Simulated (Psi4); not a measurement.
# SnH2ClO (SMILES [OH][SnH][Cl]): UHF/def2-QZVPP (density fitting, core potential, sweep point 6)

Aim: the energy change on altering one bond length of SnH2ClO at UHF/def2-QZVPP (density fitting, core potential, sweep point 6), from 2 runs. 

Program for the calculation: Psi4 1.11.

## Step 1: Starting point

The species is SnH2ClO (5 atoms), meant as a doublet with charge 0. SMILES: `[OH][SnH][Cl]`. Geometry: relaxed at PBE0-D4/def2-TZVP. This is one conformer, not always the lowest.

Bond lengths: O1–Sn2 1.964 Å, Sn2–Cl3 2.353 Å, O1–H4 0.962 Å, Sn2–H5 1.737 Å. Angles: O1–Sn2–Cl3 105.0°, O1–Sn2–H5 104.0°, Cl3–Sn2–H5 108.1°, Sn2–O1–H4 113.5°.

## Step 2: A single-point energy at UHF/def2-QZVPP (density fitting, core potential, sweep point 6)

File job.in:

```
memory 1.6 GB

molecule system {
  0 2
  O     -1.283600     0.069700    -0.537300
  Sn     0.678700     0.118800    -0.475700
  Cl     1.263300    -1.237700     1.355600
  H     -1.653300    -0.790500    -0.318200
  H      1.044700     1.766200    -0.065800
  symmetry c1
}

set {
  basis def2-QZVPP
  reference uhf
  puream true
  scf_type df
  maxiter 150
}

e, wfn = energy("scf", return_wfn=True)
```

Launch:

```bash
$ psi4 -n 1 job.in job.out
```

job.out:

```text
Psi4 1.11 release

   => Loading Basis Set <=

    Name: DEF2-QZVPP
    Role: ORBITAL
    Keyword: BASIS

    !!!  WARNING: ECP capability is in beta. Please check occupations closely.  !!!

         ---------------------------------------------------------
                                   SCF
                              UHF Reference
                        1 Threads,   1525 MiB Core
         ---------------------------------------------------------

  ==> Geometry <==

    Molecular point group: c1
    Full point group: C1

    Geometry (in Angstrom), charge = 0, multiplicity = 2:

       Center              X                  Y                   Z               Mass
    ------------   -----------------  -----------------  -----------------  -----------------
         O           -1.887535465930     0.225519844437    -0.429626476549    15.994914619570
         SN           0.074764534070     0.274619844437    -0.368026476549   119.902201630000
         CL           0.659364534070    -1.081880155563     1.463273523451    34.968852682000
         H           -2.257235465930    -0.634680155563    -0.210526476549     1.007825032230
         H            0.440764534070     1.922019844437     0.041873523451     1.007825032230

  Running in c1 symmetry.

  Rotational constants: A =      0.31483  B =      0.09566  C =      0.07503 [cm^-1]
  Rotational constants: A =   9438.31309  B =   2867.91366  C =   2249.39658 [MHz]
  Nuclear repulsion =  175.205929457982222

  Charge       = 0
  Multiplicity = 2
  Electrons    = 49
  Nalpha       = 25
  Nbeta        = 24

  ==> Algorithm <==

  SCF Algorithm Type is DF.
  DIIS enabled.
  MOM disabled.
  Fractional occupation disabled.
  Guess Type is SAD.
  Energy threshold   = 1.00e-06
  Density threshold  = 1.00e-06
  Integral threshold = 1.00e-12

  ==> Primary Basis <==

  Basis Set: DEF2-QZVPP
    Blend: DEF2-QZVPP
    Number of shells: 81
    Number of basis functions: 269
    Number of Cartesian functions: 332
    Spherical Harmonics?: true
    Max angular momentum: 4

  Core potential: DEF2-QZVPP
    Number of shells: 4
    Number of ECP primitives: 18
    Number of ECP core electrons: 28
    Max angular momentum: 3

   => Loading Basis Set <=

    Name: (DEF2-QZVPP AUX)
    Role: JKFIT
    Keyword: DF_BASIS_SCF

  ==> Integral Setup <==

  DFHelper Memory: AOs need 0.254 GiB; user supplied 1.118 GiB.
  SCF_SUBTYPE=INCORE selected. In-core MEM_DF algorithm will be used.
  Using in-core AOs.

  ==> MemDFJK: Density-Fitted J/K Matrices <==

    J tasked:                   Yes
    K tasked:                   Yes
    wK tasked:                   No
    Memory [MiB]:              1144
    Algorithm:                 Core
    Schwarz Cutoff:           1E-12
    Mask sparsity (%):       5.5942
    Fitting Condition:        1E-10

   => Auxiliary Basis Set <=

  Basis Set: (DEF2-QZVPP AUX)
    Blend: DEF2-UNIVERSAL-JKFIT
    Number of shells: 121
    Number of basis functions: 459
    Number of Cartesian functions: 597
    Spherical Harmonics?: true
    Max angular momentum: 5

  Minimum eigenvalue in the overlap matrix is 3.2010227377E-04.
  Reciprocal condition number of the overlap matrix is 4.7346359319E-05.
    Using symmetric orthogonalization.

  ==> Pre-Iterations <==

  SCF Guess: Superposition of Atomic Densities via on-the-fly atomic UHF (no occupation information).

   -------------------------
    Irrep   Nso     Nmo
   -------------------------
     A        269     269
   -------------------------
    Total     269     269
   -------------------------

  ==> Iterations <==

                           Total Energy        Delta E     RMS |[F,P]|

   @DF-UHF iter SAD:  -746.91317903916615   -7.46913e+02   0.00000e+00
   @DF-UHF iter   1:  -748.78344375411473   -1.87026e+00   2.71120e-03 DIIS/ADIIS
   @DF-UHF iter   2:  -748.89352252288347   -1.10079e-01   1.97664e-03 DIIS/ADIIS
   @DF-UHF iter   3:  -748.98406963261880   -9.05471e-02   2.36277e-04 DIIS/ADIIS
   @DF-UHF iter   4:  -748.98616047423343   -2.09084e-03   8.34724e-05 DIIS
   @DF-UHF iter   5:  -748.98675713677460   -5.96663e-04   2.77099e-05 DIIS
   @DF-UHF iter   6:  -748.98686094134575   -1.03805e-04   1.23106e-05 DIIS
   @DF-UHF iter   7:  -748.98688130552159   -2.03642e-05   5.49201e-06 DIIS
   @DF-UHF iter   8:  -748.98688620718497   -4.90166e-06   2.82482e-06 DIIS
   @DF-UHF iter   9:  -748.98688768381692   -1.47663e-06   1.56747e-06 DIIS
   @DF-UHF iter  10:  -748.98688819060931   -5.06792e-07   7.30203e-07 DIIS
  Energy and wave function converged.

  ==> Post-Iterations <==

   @Spin Contamination Metric:   1.294997244E-02
   @S^2 Expected:                7.500000000E-01
   @S^2 Observed:                7.629499724E-01
   @S   Expected:                5.000000000E-01
   @S   Observed:                5.000000000E-01

    Orbital Energies [Eh]
    ---------------------

    Alpha Occupied:

       1A   -104.819142     2A    -20.556314     3A    -10.544883
       4A     -8.013181     5A     -8.010338     6A     -8.010199
       7A     -5.908021     8A     -4.100022     9A     -4.095656
      10A     -4.093000    11A     -1.392257    12A     -1.368761
      13A     -1.364714    14A     -1.361070    15A     -1.359686
      16A     -1.287923    17A     -1.068689    18A     -0.705424
      19A     -0.616978    20A     -0.535480    21A     -0.514974
      22A     -0.498245    23A     -0.463508    24A     -0.455671
      25A     -0.357001

    Alpha Virtual:

      26A      0.056120    27A      0.059953    28A      0.090625
      29A      0.110803    30A      0.135527    31A      0.156467
      32A      0.170353    33A      0.182167    34A      0.212707
      35A      0.227257    36A      0.253442    37A      0.273545
      38A      0.294238    39A      0.315537    40A      0.331060
      41A      0.344623    42A      0.358655    43A      0.413527
      44A      0.446389    45A      0.450342    46A      0.463805
      47A      0.489058    48A      0.496895    49A      0.518792
      50A      0.522502    51A      0.543810    52A      0.550268
      53A      0.583987    54A      0.628280    55A      0.638824
      56A      0.662651    57A      0.673103    58A      0.679231
      59A      0.696693    60A      0.712092    61A      0.723595
      62A      0.744495    63A      0.763765    64A      0.764613
      65A      0.812844    66A      0.847824    67A      0.899375
      68A      0.935784    69A      0.955031    70A      0.970607
      71A      0.997860    72A      1.035477    73A      1.091750
      74A      1.194888    75A      1.223749    76A      1.240953
      77A      1.326642    78A      1.339720    79A      1.349088
      80A      1.355626    81A      1.365423    82A      1.381705
      83A      1.400549    84A      1.414681    85A      1.431473
      86A      1.457476    87A      1.461477    88A      1.470545
      89A      1.495407    90A      1.513808    91A      1.536936
      92A      1.544318    93A      1.556887    94A      1.568176
      95A      1.574776    96A      1.582726    97A      1.593428
      98A      1.617971    99A      1.622262   100A      1.657809
     101A      1.729597   102A      1.735226   103A      1.762107
     104A      1.793029   105A      1.802261   106A      1.823463
     107A      1.840994   108A      1.913314   109A      1.943134
     110A      1.959130   111A      1.978826   112A      1.994575
     113A      2.010867   114A      2.029909   115A      2.138601
     116A      2.170540   117A      2.186548   118A      2.229297
     119A      2.263829   120A      2.300129   121A      2.307884
     122A      2.355899   123A      2.406447   124A      2.430773
     125A      2.437702   126A      2.461458   127A      2.487526
     128A      2.537239   129A      2.607411   130A      2.669706
     131A      2.697446   132A      2.762479   133A      2.851722
     134A      2.894698   135A      2.920890   136A      2.928017
     137A      2.937896   138A      2.992785   139A      3.034084
     140A      3.120850   141A      3.262553   142A      3.278143
     143A      3.369685   144A      3.411316   145A      3.452475
     146A      3.464964   147A      3.484689   148A      3.523578
     149A      3.634478   150A      3.649740   151A      3.704494
     152A      3.755840   153A      3.763605   154A      3.798041
     155A      3.835865   156A      3.945467   157A      3.968988
     158A      3.973916   159A      3.974746   160A      3.976230
     161A      3.993754   162A      4.016063   163A      4.039537
     164A      4.092437   165A      4.145046   166A      4.174106
     167A      4.212290   168A      4.242615   169A      4.318560
     170A      4.337196   171A      4.343662   172A      4.349616
     173A      4.367225   174A      4.429958   175A      4.439752
     176A      4.483318   177A      4.564130   178A      4.628597
     179A      4.683390   180A      4.781641   181A      4.785850
     182A      4.805050   183A      4.883516   184A      5.020581
     185A      5.035943   186A      5.386003   187A      5.712305
     188A      5.883579   189A      5.981604   190A      6.092947
     191A      6.102896   192A      6.148363   193A      6.154820
     194A      6.222580   195A      6.257494   196A      6.323729
     197A      6.460717   198A      6.498146   199A      6.535954
     200A      6.919264   201A      6.965160   202A      7.567970
     203A      7.607161   204A      7.693701   205A      7.812711
     206A      8.027161   207A      8.051725   208A      8.108563
     209A      8.196969   210A      8.263686   211A      8.280604
     212A      8.291922   213A      8.329526   214A      8.533319
     215A      8.720566   216A      8.735173   217A      8.888327
     218A      8.964089   219A      9.060385   220A      9.131840
     221A      9.221457   222A      9.409366   223A      9.425988
     224A      9.570659   225A      9.604408   226A      9.880062
     227A      9.939009   228A      9.981672   229A     10.028494
     230A     10.101435   231A     10.120575   232A     10.302470
     233A     10.679766   234A     10.691942   235A     10.936939
     236A     11.320153   237A     11.330237   238A     11.350143
     239A     11.408866   240A     11.429123   241A     11.435835
     242A     11.525527   243A     11.708751   244A     11.724309
     245A     11.753118   246A     11.892388   247A     12.064487
     248A     12.354241   249A     12.490397   250A     12.721016
     251A     12.928016   252A     13.047018   253A     13.075659
     254A     14.447282   255A     14.483024   256A     14.514784
     257A     17.223279   258A     29.696558   259A     35.254528
     260A     35.341052   261A     35.366273   262A     43.301348
     263A     43.303429   264A     43.356529   265A     49.202523
     266A     73.131854   267A    100.123309   268A    256.291164
     269A    530.271185

    Beta Occupied:

       1A   -104.817943     2A    -20.551466     3A    -10.543658
       4A     -8.010139     5A     -8.009605     6A     -8.008034
       7A     -5.902933     8A     -4.095865     9A     -4.093560
      10A     -4.090020    11A     -1.386835    12A     -1.365313
      13A     -1.358627    14A     -1.357937    15A     -1.355831
      16A     -1.275954    17A     -1.059218    18A     -0.684830
      19A     -0.592986    20A     -0.502491    21A     -0.495845
      22A     -0.469473    23A     -0.456286    24A     -0.446760

    Beta Virtual:

      25A     -0.015506    26A      0.065657    27A      0.070528
      28A      0.103643    29A      0.117790    30A      0.156033
      31A      0.167590    32A      0.182942    33A      0.195759
      34A      0.221225    35A      0.243416    36A      0.263656
      37A      0.278419    38A      0.302976    39A      0.320171
      40A      0.335001    41A      0.351826    42A      0.368730
      43A      0.416657    44A      0.451830    45A      0.458573
      46A      0.472080    47A      0.494211    48A      0.510175
      49A      0.526212    50A      0.538573    51A      0.548640
      52A      0.558717    53A      0.587750    54A      0.642224
      55A      0.650034    56A      0.670847    57A      0.688915
      58A      0.693929    59A      0.709584    60A      0.732322
      61A      0.736161    62A      0.753408    63A      0.768657
      64A      0.778648    65A      0.824886    66A      0.862531
      67A      0.907694    68A      0.943885    69A      0.963138
      70A      0.976959    71A      1.005915    72A      1.040473
      73A      1.097616    74A      1.197818    75A      1.229124
      76A      1.245428    77A      1.332112    78A      1.347520
      79A      1.352908    80A      1.359975    81A      1.369688
      82A      1.389597    83A      1.409718    84A      1.421778
      85A      1.435995    86A      1.461758    87A      1.466509
      88A      1.475445    89A      1.502912    90A      1.518651
      91A      1.542187    92A      1.550307    93A      1.564119
      94A      1.573189    95A      1.578256    96A      1.588681
      97A      1.597059    98A      1.621974    99A      1.629630
     100A      1.663917   101A      1.736914   102A      1.743915
     103A      1.771678   104A      1.801175   105A      1.812637
     106A      1.830270   107A      1.850062   108A      1.924057
     109A      1.950117   110A      1.968477   111A      1.986757
     112A      2.006209   113A      2.019845   114A      2.036518
     115A      2.141986   116A      2.176680   117A      2.195632
     118A      2.235752   119A      2.269212   120A      2.304037
     121A      2.311174   122A      2.362634   123A      2.412959
     124A      2.437337   125A      2.440780   126A      2.469014
     127A      2.491854   128A      2.542199   129A      2.614929
     130A      2.677359   131A      2.704861   132A      2.764463
     133A      2.856289   134A      2.902677   135A      2.926958
     136A      2.932473   137A      2.942867   138A      2.996451
     139A      3.038870   140A      3.122370   141A      3.266106
     142A      3.281513   143A      3.371330   144A      3.414733
     145A      3.456301   146A      3.468162   147A      3.487256
     148A      3.525814   149A      3.635233   150A      3.650822
     151A      3.707951   152A      3.758833   153A      3.765780
     154A      3.799522   155A      3.840209   156A      3.947729
     157A      3.970673   158A      3.974319   159A      3.974744
     160A      3.978114   161A      3.995379   162A      4.017746
     163A      4.041645   164A      4.095600   165A      4.147635
     166A      4.176426   167A      4.216289   168A      4.245215
     169A      4.321383   170A      4.339593   171A      4.344809
     172A      4.350516   173A      4.368812   174A      4.432728
     175A      4.442213   176A      4.486429   177A      4.568611
     178A      4.633890   179A      4.686910   180A      4.784510
     181A      4.790052   182A      4.807888   183A      4.885477
     184A      5.024724   185A      5.040047   186A      5.388213
     187A      5.718410   188A      5.884697   189A      5.990376
     190A      6.093482   191A      6.103343   192A      6.148757
     193A      6.155569   194A      6.223318   195A      6.258412
     196A      6.328783   197A      6.462230   198A      6.499343
     199A      6.537857   200A      6.919847   201A      6.965765
     202A      7.568257   203A      7.607387   204A      7.694403
     205A      7.813677   206A      8.034657   207A      8.059796
     208A      8.108830   209A      8.197101   210A      8.265304
     211A      8.288501   212A      8.293431   213A      8.336507
     214A      8.540394   215A      8.728229   216A      8.742698
     217A      8.889355   218A      8.965625   219A      9.061316
     220A      9.132924   221A      9.228433   222A      9.411620
     223A      9.428249   224A      9.572466   225A      9.606180
     226A      9.882691   227A      9.942027   228A      9.984541
     229A     10.029601   230A     10.103297   231A     10.122179
     232A     10.304437   233A     10.680989   234A     10.693177
     235A     10.938489   236A     11.320598   237A     11.330894
     238A     11.351666   239A     11.410111   240A     11.430081
     241A     11.437312   242A     11.526878   243A     11.709878
     244A     11.728679   245A     11.757489   246A     11.896441
     247A     12.068328   248A     12.356572   249A     12.493471
     250A     12.723931   251A     12.934021   252A     13.051534
     253A     13.080136   254A     14.449445   255A     14.486965
     256A     14.517427   257A     17.224097   258A     29.697423
     259A     35.258359   260A     35.341548   261A     35.366551
     262A     43.302735   263A     43.303815   264A     43.358663
     265A     49.203897   266A     73.132542   267A    100.123938
     268A    256.291491   269A    530.271471

    Final Occupation by Irrep:
              A
    DOCC [    24 ]
    SOCC [     1 ]
    NA   [    25 ]
    NB   [    24 ]

  @DF-UHF Final Energy:  -748.98688819060931

   => Energetics <=

    Nuclear Repulsion Energy =            175.2059294579822222
    One-Electron Energy =               -1465.9528151815773072
    Two-Electron Energy =                 541.7599975329858353
    Total Energy =                       -748.9868881906093065

  UHF NO Occupations:
  HONO-2 :   23  A 1.9986898
  HONO-1 :   24  A 1.9958574
  HONO-0 :   25  A 1.0000000
  LUNO+0 :   26  A 0.0041426
  LUNO+1 :   27  A 0.0013102
  LUNO+2 :   28  A 0.0006492
  LUNO+3 :   29  A 0.0001232

Computation Completed

Properties will be evaluated at   0.000000,   0.000000,   0.000000 [a0]

Properties computed using the SCF density matrix

 Multipole Moments:

 ------------------------------------------------------------------------------------
     Multipole            Electronic (a.u.)      Nuclear  (a.u.)        Total (a.u.)
 ------------------------------------------------------------------------------------

 L = 1.  Multiply by 2.5417464519 to convert [e a0] to [Debye]
 Dipole X            :          7.9785064           -7.6774618            0.3010446
 Dipole Y            :         17.5507138          -17.4966484            0.0540653
 Dipole Z            :        -25.6553529           24.8941231           -0.7612297
 Magnitude           :                                                    0.8203789

 ------------------------------------------------------------------------------------

	total time  =          9 seconds =       0.15 minutes

    Psi4 run time: 0:00:09.10
```

It took 10 s on 1 thread of AMD EPYC 7R43 (Zen 3), shared host; peak memory 0.55 GiB.

(Continued in part 2 of 2.)
